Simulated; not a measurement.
# Ag6Ir: one candidate of a structure search, part 4 of 4

Aim: relax a trial structure of Ag6Ir and see where it ends.

DFT PBE, scalar-relativistic, plane waves, PAW.

## Step 6: A further run, with the input changed

input.yaml reads:

```yaml
crystal:
  lattice:
    - [6.5275218409, 0.0, 0.0]
    - [0.0, 6.5275218409, 0.0]
    - [0.0, 0.0, 6.5275218409]
  atoms:
    - { symbol: Ag, position: [0.2003744904, 0.5, 0.5] }
    - { symbol: Ag, position: [0.5, 0.2003744904, 0.5] }
    - { symbol: Ag, position: [0.7996255096, 0.5, 0.5] }
    - { symbol: Ag, position: [0.5, 0.7996255096, 0.5] }
    - { symbol: Ag, position: [0.5, 0.5, 0.2003744904] }
    - { symbol: Ag, position: [0.5, 0.5, 0.7996255096] }
    - { symbol: Ir, position: [0.0, 0.0, 0.0], spin: 3.01 }
basis:
  ecutwfc: 420
kpoints:
  mp_grid: { grid: [6, 6, 6] }
hamiltonian:
  xc: pbe
scf:
  occupations: { method: fermi_dirac, width: 2.0 }
  max_iter: 60
output:
  forces: true
  eigenvalues: true
  stress: true
magnetization:
  spin_polarized: true
```

Started as:

```console
$ dft run input.yaml --threads 1 --pin off --max-ram 2560MiB --backend cpu --events-out ev --progress --plain --runs-dir out
```

Standard output (excerpt; [...] marks lines left out):

```text
Warning: where an SCF of this run starts from atoms to list the orders of its open shells, Ir (site 6, from 0) starts with 3.00 μB on its 5d shell, in the place of the 3.01 μB that the deck gives it: its open shells can hold no more by Hund's first rule. To start from spheres of the given [...]
Warning: RAYON_NUM_THREADS=1 ignored (pool sized by the plan → 1); use --threads N
band count auto-derived: 216 (N_el = 131.0; filled up to band 66; 81 by the electrons, moments and atoms)
[...]
Pseudopotentials: kind: paw
Pseudopotential: Ag, paw, valence charge 19, recommended cutoff 420 eV (normal), Ag.paw
Pseudopotential: Ir, paw, valence charge 17, recommended cutoff 420 eV (normal), Ir.paw
Functional definition: PBE
[...]
WARN: the starting moments were not kept: the SCF closed with an absolute magnetisation of 1.9e-5 μB, where they sum to 3.01 μB in size (1 site). That is at most 0.1 of that sum. Measured as dr2_m measures the in/out step, that magnetisation stands 6.3e-12 eV from none, at or under the [...]
E sigma→0 (E₀):  -57468.255680 eV
Entropy (-TS):   -71.916912 eV (-10273.845 meV/atom)
Fermi energy:    5.041547 eV
[...]
--- Forces (eV/Å), atoms counted from 1 ---
  atom   1  Ag    -0.78258797    -0.00000000     0.00000000
  atom   2  Ag     0.00000000    -0.78258797     0.00000000
  atom   3  Ag     0.78258797     0.00000000     0.00000000
  atom   4  Ag    -0.00000000     0.78258797     0.00000000
  atom   5  Ag     0.00000000     0.00000000    -0.78258797
  atom   6  Ag     0.00000000     0.00000000     0.78258797
  atom   7  Ir    -0.00000000     0.00000000     0.00000000
[...]
--- Stress (GPa, compression-positive) ---
        7.642646      -0.000000       0.000000
        0.000000       7.642646       0.000000
        0.000000       0.000000       7.642646
  P = ⅓ Tr σ = 7.6426 GPa (76.426 kbar)
--- Band table (eV; the first three rows and the last of 40) ---
[...]
```

It took 4.2 min on 1 thread of Arm Neoverse V1, shared host; peak memory 1.9 GiB.

## Step 7: Can this result be trusted?

This run ends as converged, with warnings (given moment on shells, seeded moment not kept). Its log warns: «where an SCF of this run starts from atoms to list the orders of its open shells, Ir (site 6, from 0) starts with 3.00 μB on its 5d shell ...»

Look at the input: scf.occupations.method is fermi_dirac; scf.occupations.width is 2.0. A smearing of this width stands for electrons at many thousands of kelvin; it empties bonding states and fills antibonding ones. A Fermi-Dirac width of 2 eV is an electron temperature of 23200 K.

To undo it: set scf.occupations.method to gaussian and scf.occupations.width to 0.1.

| run | ending | energy change | pressure (GPa) | gap (eV) | abs. moment (μB) | force (eV/Å) | cycles | time |
| --- | --- | --- | --- | --- | --- | --- | --- | --- |
| step 5 | converged | 0 | 0.0 | 0.00 | 2.86 | 0.01 | - | 6.1 min |
| altered | converged | -179.8 meV/atom (σ→0) | 7.6 | 0.00 | 0.00 | 0.78 | 12 | 4.2 min |

Changing the smearing moves the energy by -179.8 meV/atom (σ→0 values), and the pressure goes from 0.0 to 7.6 GPa, the absolute moment goes from 2.86 to 0.00 μB and the largest force goes from 0.01 to 0.78 eV/Å.

## Step 8: Summary of results

What follows sums up all 4 parts. Changes of volume or cell count from the first structure of part 1.

| quantity | value |
| --- | --- |
| symmetry at the end (tolerance 0.05 Å) | space group Pm-3m (No. 221) |
| conventional cell | a = 6.528 Å, b = 6.528 Å, c = 6.528 Å, α = 90.00°, β = 90.00°, γ = 90.00° |
| volume | 39.73 Å³/atom |
| energy over the elements | +1.66 eV/atom |
| gap on the mesh | none (metal) |
| total moment | 2.79 μB/cell |

What this shows: The space group Pm-3m (No. 221) is kept, and the volume per atom grows by 77.7 % from the first guess. With a positive formation energy it can't be a ground state. No finished test with a distortion of lower symmetry is shown, so the end may be a saddle point. The runs treat Ir without spin-orbit coupling. Other magnetic orders were not searched.
